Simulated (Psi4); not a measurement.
**UBHLYP/def2-SVPD run of SiNH2F2 (SMILES [NH][SiH](F)F)**

Aim: the vertical electron affinity of SiNH2F2 at UBHLYP/def2-SVPD, from 2 runs. 

The results are computed with Psi4 1.11.

3 further runs of the same task are left out: 3 set aside as unsound or not needed.

### Step 1. The system as given

SiNH2F2: 6 atoms, total charge 0, spin state doublet. As SMILES, `[NH][SiH](F)F`. The shape is that of a PBE0-D4/def2-TZVP optimisation. This is one conformer, not always the lowest.

Bond lengths: N1–Si2 1.727 Å, Si2–F3 1.580 Å, Si2–F4 1.587 Å, N1–H5 1.021 Å, Si2–H6 1.473 Å. Angles: N1–Si2–F3 107.9°, N1–Si2–F4 114.0°, F3–Si2–F4 106.4°, N1–Si2–H6 109.2°, F3–Si2–H6 109.9°, F4–Si2–H6 109.3°, Si2–N1–H5 116.5°.

### Step 2. Energy and gradient at UBHLYP/def2-SVPD

Input file f2h2nsi.xyz:

```xyz
6
F2H2NSi
N     -0.025400     1.001700    -0.903700
Si     0.188000    -0.244900     0.273000
F      1.578700    -0.941400    -0.004700
F     -0.908600    -1.390200     0.207400
H     -0.977800     1.156700    -1.236500
H      0.187200     0.354100     1.618300
```

Input file calc.py:

```python
import psi4

psi4.set_memory('2200 MB')
psi4.set_num_threads(1)
psi4.core.set_output_file('f2h2nsi.out', False)

with open('f2h2nsi.xyz') as f:
    atoms = ''.join(f.readlines()[2:])
geom = psi4.geometry('0 2\n' + atoms + 'symmetry c1')

options = {'reference': 'uks', 'puream': True, 'e_convergence': 1e-09, 'd_convergence': 1e-08, 'scf_type': 'pk', 'dft_radial_points': 99, 'dft_spherical_points': 590, 'maxiter': 100}
psi4.set_options(options)

E = psi4.gradient('bhhlyp/def2-SVPD')
print('gradient / Eh bohr^-1')
print(E.np.round(6))
```

On the command line:

```
python calc.py
```

f2h2nsi.out:

```text
[...]
  Running in c1 symmetry.
[...]
  Nuclear repulsion =  175.745953143268252
[...]
  Multiplicity = 2
[...]
  Nalpha       = 21
  Nbeta        = 20
[...]
    Number of basis functions: 106
[...]
   @UKS iter   1:  -544.67459467802519   -6.02042e-01   5.75829e-03 DIIS/ADIIS
[...]
   @UKS iter  17:  -544.83558070988727   -2.04636e-12   7.17876e-09 DIIS
[...]
   @S^2 Observed:                7.541443647E-01
[...]
    Orbital Energies [Eh]
    ---------------------
    Alpha Occupied:
       1A    -67.250550     2A    -25.330486     3A    -25.327300
       4A    -14.859587     5A     -5.712785     6A     -3.982853
       7A     -3.981104     8A     -3.979026     9A     -1.365371
      10A     -1.344182    11A     -0.988360    12A     -0.681946
      13A     -0.612049    14A     -0.593952    15A     -0.587246
      16A     -0.553967    17A     -0.543089    18A     -0.531392
      19A     -0.475107    20A     -0.425115    21A     -0.405562
    Alpha Virtual:
      22A      0.034862    23A      0.061087    24A      0.066983
      25A      0.088937    26A      0.121302    27A      0.135205
[...]
  @UKS Final Energy:  -544.83558070988727
   => Energetics <=
    Nuclear Repulsion Energy =            175.7459531432682525
    One-Electron Energy =               -1104.3463415038374933
    Two-Electron Energy =                 409.3102432648671538
    DFT Exchange-Correlation Energy =     -25.5454356141851484
    Empirical Dispersion Energy =           0.0000000000000000
    VV10 Nonlocal Energy =                  0.0000000000000000
    Total Energy =                       -544.8355807098872674
[...]
 Multipole Moments:
 ------------------------------------------------------------------------------------
     Multipole            Electronic (a.u.)      Nuclear  (a.u.)        Total (a.u.)
 ------------------------------------------------------------------------------------
 L = 1.  Multiply by 2.5417464519 to convert [e a0] to [Debye]
 Dipole X            :          0.7418608           -1.3705963           -0.6287355
 Dipole Y            :         -3.1516992            3.6106995            0.4590003
 Dipole Z            :         -0.0257779            0.1753524            0.1495745
 Magnitude           :                                                    0.7926930
[...]
  -Total Gradient:
     Atom            X                  Y                   Z
    ------   -----------------  -----------------  -----------------
       1        0.006254117228    -0.000650132882     0.003116301081
       2        0.001778835635    -0.022257645002    -0.010351926160
       3       -0.015716188724     0.008885963719     0.003273450713
       4        0.011790006999     0.012578810013     0.001385662677
       5       -0.004190273991    -0.000654432367    -0.000305324591
       6        0.000137211952     0.002111748925     0.002868414951
[...]
```

The script printed:

```text
gradient / Eh bohr^-1
[[ 0.006254 -0.00065   0.003116]
 [ 0.001779 -0.022258 -0.010352]
 [-0.015716  0.008886  0.003273]
 [ 0.01179   0.012579  0.001386]
 [-0.00419  -0.000654 -0.000305]
 [ 0.000137  0.002112  0.002868]]
```

Wall time 57 s (1 thread of Intel Xeon Platinum 8259CL at 2.50GHz (Skylake/Cascade Lake), shared host); peak memory 0.91 GiB.

### Step 3. The singlet anion at the same level

Input file input.json:

```json
{
 "schema_name": "qcschema_input",
 "schema_version": 1,
 "molecule": {
  "schema_name": "qcschema_molecule",
  "schema_version": 2,
  "symbols": ["N", "Si", "F", "F", "H", "H"],
  "geometry": [-0.04799904, 1.89293866, -1.7077455, 0.35526851, -0.46279393, 0.51589523, 2.98331063, -1.77898817, -0.00888171, -1.71700516, -2.62709726, 0.3919292, -1.8477742, 2.18584621, -2.33664635, 0.35375673, 0.66915202, 3.05814379],
  "molecular_charge": -1,
  "molecular_multiplicity": 1,
  "fix_symmetry": "c1"
 },
 "driver": "gradient",
 "model": {
  "method": "bhhlyp",
  "basis": "def2-SVPD"
 },
 "keywords": {
  "reference": "rks",
  "puream": true,
  "e_convergence": 1e-09,
  "d_convergence": 1e-08,
  "scf_type": "pk",
  "dft_radial_points": 99,
  "dft_spherical_points": 590
 }
}
```

On the command line:

```
psi4 --qcschema input.json -n 1 --memory 2200MB
```

stdout:

```text
[...]
  Running in c1 symmetry.
[...]
  Nuclear repulsion =  175.745953263484182
[...]
  Multiplicity = 1
[...]
  Nalpha       = 21
  Nbeta        = 21
[...]
    Number of basis functions: 106
[...]
   @RKS iter   1:  -544.55562544806151   -4.83073e-01   8.32974e-03 DIIS/ADIIS
[...]
   @RKS iter  13:  -544.90495018146783   -1.36424e-12   2.43486e-09 DIIS
[...]
    Orbital Energies [Eh]
    ---------------------
    Doubly Occupied:
       1A    -67.003444     2A    -25.125707     3A    -25.122756
       4A    -14.506149     5A     -5.464845     6A     -3.735935
       7A     -3.732984     8A     -3.729757     9A     -1.161517
      10A     -1.141349    11A     -0.629291    12A     -0.467324
      13A     -0.408731    14A     -0.384054    15A     -0.371814
      16A     -0.347501    17A     -0.334275    18A     -0.280375
      19A     -0.212307    20A     -0.081294    21A     -0.042271
[...]
  @RKS Final Energy:  -544.90495018146783
   => Energetics <=
    Nuclear Repulsion Energy =            175.7459532634841821
    One-Electron Energy =               -1114.2952345038609110
    Two-Electron Energy =                 419.3309725550402050
    DFT Exchange-Correlation Energy =     -25.6866414961313438
    Empirical Dispersion Energy =           0.0000000000000000
    VV10 Nonlocal Energy =                  0.0000000000000000
    Total Energy =                       -544.9049501814678251
[...]
 Multipole Moments:
 ------------------------------------------------------------------------------------
     Multipole            Electronic (a.u.)      Nuclear  (a.u.)        Total (a.u.)
 ------------------------------------------------------------------------------------
 L = 1.  Multiply by 2.5417464519 to convert [e a0] to [Debye]
 Dipole X            :          1.2205711           -1.3705963           -0.1500252
 Dipole Y            :         -5.0277665            3.6106995           -1.4170670
 Dipole Z            :          0.8365715            0.1753524            1.0119239
 Magnitude           :                                                    1.7477346
[...]
  -Total Gradient:
     Atom            X                  Y                   Z
    ------   -----------------  -----------------  -----------------
       1        0.000468001172     0.035955715223    -0.030687890252
       2        0.025856180305    -0.118302803825     0.065185126537
       3       -0.037040484598     0.027263905567    -0.006631566350
       4        0.023493401485     0.038910118087    -0.010368319795
       5       -0.007966969266     0.001790748913    -0.004371608517
       6       -0.004755797055     0.014397214906    -0.013139460339
[...]
```

The result, in JSON:

```text
{
 "driver": "gradient",
 "model": {
  "method": "bhhlyp",
  "basis": "def2-SVPD"
 },
 "success": true,
 "return_result": [0.0004680011720297611, 0.03595571522307646, -0.030687890251727093, 0.025856180305022222, -0.11830280382477275, 0.06518512653661557, -0.037040484597715875, 0.027263905566933824, -0.006631566350107206, 0.023493401484624504, 0.0389101180872443, -0.010368319795385411, -0.00796696926581486, 0.0017907489125181392, -0.004371608517450637, -0.004755797055061412, 0.014397214906376132, -0.013139460338783576],
 "properties": {
  "calcinfo_nbasis": 106,
  "calcinfo_nmo": 106,
  "calcinfo_nalpha": 21,
  "calcinfo_nbeta": 21,
  "calcinfo_natom": 6,
  "nuclear_repulsion_energy": 175.74595326348418,
  "return_energy": -544.9049501814678,
  "return_gradient": [0.0004680011720297611, 0.03595571522307646, -0.030687890251727093, 0.025856180305022222, -0.11830280382477275, 0.06518512653661557, -0.037040484597715875, 0.027263905566933824, -0.006631566350107206, 0.023493401484624504, 0.0389101180872443, -0.010368319795385411, -0.00796696926581486, 0.0017907489125181392, -0.004371608517450637, -0.004755797055061412, 0.014397214906376132, -0.013139460338783576],
  "scf_one_electron_energy": -1114.295234503861,
  "scf_two_electron_energy": 419.3309725550402,
  "scf_xc_energy": -25.686641496131344,
  "scf_dipole_moment": [-0.15002517743985488, -1.417066969219169, 1.011923866387718],
  "scf_total_energy": -544.9049501814678,
  "scf_total_gradient": [0.0004680011720297611, 0.03595571522307646, -0.030687890251727093, 0.025856180305022222, -0.11830280382477275, 0.06518512653661557, -0.037040484597715875, 0.027263905566933824, -0.006631566350107206, 0.023493401484624504, 0.0389101180872443, -0.010368319795385411, -0.00796696926581486, 0.0017907489125181392, -0.004371608517450637, -0.004755797055061412, 0.014397214906376132, -0.013139460338783576],
  "scf_iterations": 13
 }
}
```

Run time: 32 s. Hardware: 1 thread of Intel Xeon Platinum 8259CL at 2.50GHz (Skylake/Cascade Lake), shared host; peak memory 0.92 GiB.

### Step 4. What came out

Level: UBHLYP/def2-SVPD.

| quantity | value |
| --- | --- |
| doublet SiNH2F2: total energy | -544.83558 Eh |
| doublet SiNH2F2: dipole moment | 2.01 D |
| doublet SiNH2F2: HOMO energy (highest over α and β) | -10.39 eV |
| doublet SiNH2F2: LUMO energy (lowest over α and β) | -2.89 eV |
| doublet SiNH2F2: ⟨S²⟩ | 0.754 |
| doublet SiNH2F2: largest force on an atom | 1.266 eV/Å |
| singlet anion: total energy | -544.90495 Eh |
| singlet anion: HOMO energy | -1.15 eV |
| singlet anion: LUMO energy | 5.35 eV |
| singlet anion: HOMO–LUMO gap (to an unbound level, set by the basis) | 6.50 eV |
| singlet anion: largest force on an atom | 7.072 eV/Å |
| vertical electron affinity (to the singlet anion) | 1.888 eV |

In words: At fixed nuclei the extra electron is bound by 1.89 eV (44 kcal/mol). The largest force (doublet SiNH2F2) is 1.27 eV/Å: the shape isn't a stationary point for this species at this level.
